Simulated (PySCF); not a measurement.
# MP2/cc-pVDZ run of CH3F2Ga (SMILES [CH3][Ga]([F])[F])

Aim: the vertical ionisation energy of CH3F2Ga at MP2/cc-pVDZ, from 2 runs. The job is set up through a Python script.

The calculation is run with PySCF 2.14.0.

**1. Starting point**

CH3F2Ga: 7 atoms, total charge 0, spin state singlet. SMILES: `[CH3][Ga]([F])[F]`. Geometry: relaxed at PBE0-D4/def2-TZVP.

Bond lengths: C1–Ga2 1.935 Å, Ga2–F3 1.747 Å, Ga2–F4 1.747 Å, C1–H5 1.089 Å, C1–H6 1.090 Å, C1–H7 1.091 Å. Angles: C1–Ga2–F3 124.7°, C1–Ga2–F4 124.8°, F3–Ga2–F4 110.6°, Ga2–C1–H5 110.1°, Ga2–C1–H6 110.0°, Ga2–C1–H7 109.2°, H5–C1–H6 110.1°, H5–C1–H7 108.8°, H6–C1–H7 108.6°.

**2. A single-point energy at MP2/cc-pVDZ**

The input, run.py:

```python
from pyscf import gto, scf, mp

mol = gto.M(
    atom='''
C     -0.628334     1.625920    -0.472054
Ga     0.624554    -1.670707     0.493030
F      2.581744    -2.250097     3.088190
F     -0.028535    -4.478462    -1.116639
H     -2.384078     1.433735    -1.529544
H     -0.935036     2.780543     1.204889
H      0.769496     2.559256    -1.667494
''',
    unit='bohr',
    basis='cc-pvdz',
    max_memory=1860,
    verbose=4,
    spin=0,
)

myscf = scf.RHF(mol)
myscf.conv_tol = 1e-10
myscf.kernel()
if not myscf.converged:
    myscf = myscf.newton().run(myscf.mo_coeff, myscf.mo_occ)

pt = mp.MP2(myscf, frozen=12).run()
e_final = pt.e_tot
print('E = %.10f Eh' % e_final)
```

On the command line:

```
$ OMP_NUM_THREADS=1 python run.py
```

Standard output:

```text
PySCF version 2.14.0

[INPUT] num. atoms = 7
[INPUT] num. electrons = 58
[INPUT] charge = 0
[INPUT] spin (= nelec alpha-beta = 2S) = 0
[INPUT] symmetry False subgroup None
[INPUT] Mole.unit = bohr
[INPUT] Symbol           X                Y                Z      unit          X                Y                Z       unit  Magmom
[INPUT]  1 C     -0.332500033646   0.860399810779  -0.249800219124 AA   -0.628334000000   1.625920000000  -0.472054000000 Bohr   0.0
[INPUT]  2 Ga     0.330499743789  -0.884100070525   0.260900240300 AA    0.624554000000  -1.670707000000   0.493030000000 Bohr   0.0
[INPUT]  3 F      1.366200089229  -1.190700054759   1.634199770991 AA    2.581744000000  -2.250097000000   3.088190000000 Bohr   0.0
[INPUT]  4 F     -0.015100071714  -2.369900030371  -0.590899911624 AA   -0.028535000000  -4.478462000000  -1.116639000000 Bohr   0.0
[INPUT]  5 H     -1.261599746656   0.758699888498  -0.809399827899 AA   -2.384078000000   1.433735000000  -1.529544000000 Bohr   0.0
[INPUT]  6 H     -0.494799742590   1.471399989583   0.637599800488 AA   -0.935036000000   2.780543000000   1.204889000000 Bohr   0.0
[INPUT]  7 H      0.407199747094   1.354299952110  -0.882399824146 AA    0.769496000000   2.559256000000  -1.667494000000 Bohr   0.0

nuclear repulsion = 289.166619493293
number of shells = 30
number of NR pGTOs = 176
number of NR cGTOs = 84
basis = cc-pvdz
ecp = {}

******** <class 'pyscf.scf.hf.RHF'> ********
method = RHF
initial guess = minao
damping factor = 0
level_shift factor = 0
DIIS = <class 'pyscf.scf.diis.CDIIS'>
diis_start_cycle = 1
diis_space = 8
diis_damp = 0
SCF conv_tol = 1e-10
SCF conv_tol_grad = None
SCF max_cycles = 50
direct_scf = True
direct_scf_tol = 1e-13
Set gradient conv threshold to 1e-05
Initial guess from minao.
init E= -2161.18106241327
  HOMO = -0.381093522070814  LUMO = -0.0144818194545575  gap/eV = 9.97601
cycle= 1 E= -2161.6892658616  delta_E= -0.508  |g|= 0.752  |ddm|= 1.99
  HOMO = -0.452601149275605  LUMO = 0.0662522929061211  gap/eV = 14.11872
cycle= 2 E= -2161.7673514358  delta_E= -0.0781  |g|= 0.526  |ddm|= 0.788
  HOMO = -0.476248569629483  LUMO = 0.0752673816116491  gap/eV = 15.00751
cycle= 3 E= -2161.81165028355  delta_E= -0.0443  |g|= 0.0401  |ddm|= 0.277
  HOMO = -0.471516600697589  LUMO = 0.0792312569193969  gap/eV = 14.98661
cycle= 4 E= -2161.81262408037  delta_E= -0.000974  |g|= 0.00947  |ddm|= 0.0676
  HOMO = -0.474587632238376  LUMO = 0.0782260229070504  gap/eV = 15.04283
cycle= 5 E= -2161.81268492904  delta_E= -6.08e-05  |g|= 0.00373  |ddm|= 0.0163
  HOMO = -0.474036190016136  LUMO = 0.0781646531882663  gap/eV = 15.02615
cycle= 6 E= -2161.81269438758  delta_E= -9.46e-06  |g|= 0.00122  |ddm|= 0.00671
  HOMO = -0.474327378896456  LUMO = 0.0781088814099578  gap/eV = 15.03256
cycle= 7 E= -2161.81269560393  delta_E= -1.22e-06  |g|= 0.000309  |ddm|= 0.00275
  HOMO = -0.47430382980922  LUMO = 0.0780952849133056  gap/eV = 15.03155
cycle= 8 E= -2161.81269566431  delta_E= -6.04e-08  |g|= 5.4e-05  |ddm|= 0.000621
  HOMO = -0.474289556413206  LUMO = 0.0781005880067731  gap/eV = 15.03130
cycle= 9 E= -2161.812695666  delta_E= -1.69e-09  |g|= 1.35e-05  |ddm|= 0.000105
  HOMO = -0.474288783498948  LUMO = 0.0780995785894127  gap/eV = 15.03125
cycle= 10 E= -2161.81269566611  delta_E= -1.09e-10  |g|= 3.65e-06  |ddm|= 2.61e-05
  HOMO = -0.474288582415438  LUMO = 0.0780995694577431  gap/eV = 15.03125
cycle= 11 E= -2161.81269566611  delta_E= -3.64e-12  |g|= 1.66e-06  |ddm|= 4.7e-06
  HOMO = -0.4742884494978  LUMO = 0.0780996421078743  gap/eV = 15.03125
Extra cycle  E= -2161.81269566611  delta_E= 4.55e-12  |g|= 1.08e-06  |ddm|= 1.55e-06
converged SCF energy = -2161.81269566611

******** <class 'pyscf.mp.mp2.RMP2'> ********
nocc = 17, nmo = 72
frozen orbitals 12
E(RMP2) = -2162.41798030435  E_corr = -0.605284638243023
E(SCS-RMP2) = -2162.4014000275  E_corr = -0.588704361389497
E_corr(same-spin) = -0.158812159040921
E_corr(oppo-spin) = -0.446472479202103
E = -2162.4179803044 Eh
```

It took 2.5 s on 1 thread of Arm Neoverse V1, shared host; peak memory 0.2 GiB.

**3. The doublet cation**

The input, input.py:

```python
from pyscf import gto, mp

mol = gto.Mole()
mol.atom = [
    ('C', (-0.332500, 0.860400, -0.249800)),
    ('Ga', (0.330500, -0.884100, 0.260900)),
    ('F', (1.366200, -1.190700, 1.634200)),
    ('F', (-0.015100, -2.369900, -0.590900)),
    ('H', (-1.261600, 0.758700, -0.809400)),
    ('H', (-0.494800, 1.471400, 0.637600)),
    ('H', (0.407200, 1.354300, -0.882400)),
]
mol.verbose = 4
mol.basis = 'cc-pvdz'
mol.max_memory = 1860
mol.spin = 1
mol.charge = 1
mol.build()

myscf = mol.UHF()
myscf.conv_tol = 1e-10
myscf.kernel()
if not myscf.converged:
    myscf = myscf.newton().run(myscf.mo_coeff, myscf.mo_occ)

pt = mp.MP2(myscf, frozen=12).run()
etot = pt.e_tot
print('E = %.10f Eh' % etot)
```

On the command line:

```
$ OMP_NUM_THREADS=1 python input.py
```

Standard output:

```text
PySCF version 2.14.0

[INPUT] num. atoms = 7
[INPUT] num. electrons = 57
[INPUT] charge = 1
[INPUT] spin (= nelec alpha-beta = 2S) = 1
[INPUT] symmetry False subgroup None
[INPUT] Mole.unit = angstrom
[INPUT] Symbol           X                Y                Z      unit          X                Y                Z       unit  Magmom
[INPUT]  1 C     -0.332500000000   0.860400000000  -0.249800000000 AA   -0.628333936418   1.625920357576  -0.472053585916 Bohr   0.0
[INPUT]  2 Ga     0.330500000000  -0.884100000000   0.260900000000 AA    0.624554484169  -1.670706866728   0.493029545899 Bohr   0.0
[INPUT]  3 F      1.366200000000  -1.190700000000   1.634200000000 AA    2.581743831381  -2.250096896520   3.088190432764 Bohr   0.0
[INPUT]  4 F     -0.015100000000  -2.369900000000  -0.590900000000 AA   -0.028534864481  -4.478461942607  -1.116639167005 Bohr   0.0
[INPUT]  5 H     -1.261600000000   0.758700000000  -0.809400000000 AA   -2.384078478751   1.433735210708  -1.529544325223 Bohr   0.0
[INPUT]  6 H     -0.494800000000   1.471400000000   0.637600000000 AA   -0.935036486435   2.780543019685   1.204889377023 Bohr   0.0
[INPUT]  7 H      0.407200000000   1.354300000000  -0.882400000000 AA    0.769496477923   2.559256090498  -1.667494332316 Bohr   0.0

[... 88 lines left out ...]
converged SCF energy = -2161.38878138649  <S^2> = 0.76361937  2S+1 = 2.0135733
[... 1 line left out ...]
******** <class 'pyscf.mp.ump2.UMP2'> ********
nocc = (np.int64(17), np.int64(16)), nmo = (72, 72)
frozen orbitals 12
E(UMP2) = -2161.97383836653  E_corr = -0.58505698003322
E(SCS-UMP2) = -2161.95773519379  E_corr = -0.568953807301815
E_corr(same-spin) = -0.153593733159288
E_corr(oppo-spin) = -0.431463246873932
E = -2161.9738383665 Eh
```

Run time: 3.9 s. Hardware: 1 thread of Arm Neoverse V1, shared host; peak memory 0.21 GiB.

**4. What came out**

At MP2/cc-pVDZ, 12 core orbitals frozen:

| quantity | value |
| --- | --- |
| singlet CH3F2Ga: total energy | -2162.41798 Eh |
| singlet CH3F2Ga: dipole moment (Hartree–Fock density) | 3.79 D |
| singlet CH3F2Ga: HOMO energy (Hartree–Fock orbitals) | -12.91 eV |
| singlet CH3F2Ga: LUMO energy (Hartree–Fock orbitals) | 2.13 eV |
| singlet CH3F2Ga: HOMO–LUMO gap (Hartree–Fock orbitals) | 15.03 eV |
| singlet CH3F2Ga: correlation energy (12 core orbitals frozen) | -605.3 mEh |
| doublet cation: total energy | -2161.97384 Eh |
| doublet cation: HOMO energy (Hartree–Fock orbitals) (highest over α and β) | -21.53 eV |
| doublet cation: LUMO energy (Hartree–Fock orbitals) (lowest over α and β) | -10.34 eV |
| doublet cation: correlation energy (12 core orbitals frozen) | -585.1 mEh |
| doublet cation: ⟨S²⟩ of the reference determinant | 0.764 |
| vertical ionisation energy (to the doublet cation) | 12.086 eV |

What this shows: Removing an electron at fixed nuclei costs 12.09 eV (1166 kJ/mol). Mulliken charges (doublet cation) of the mean-field density run from -0.41 on F3 to +1.36 on Ga2.
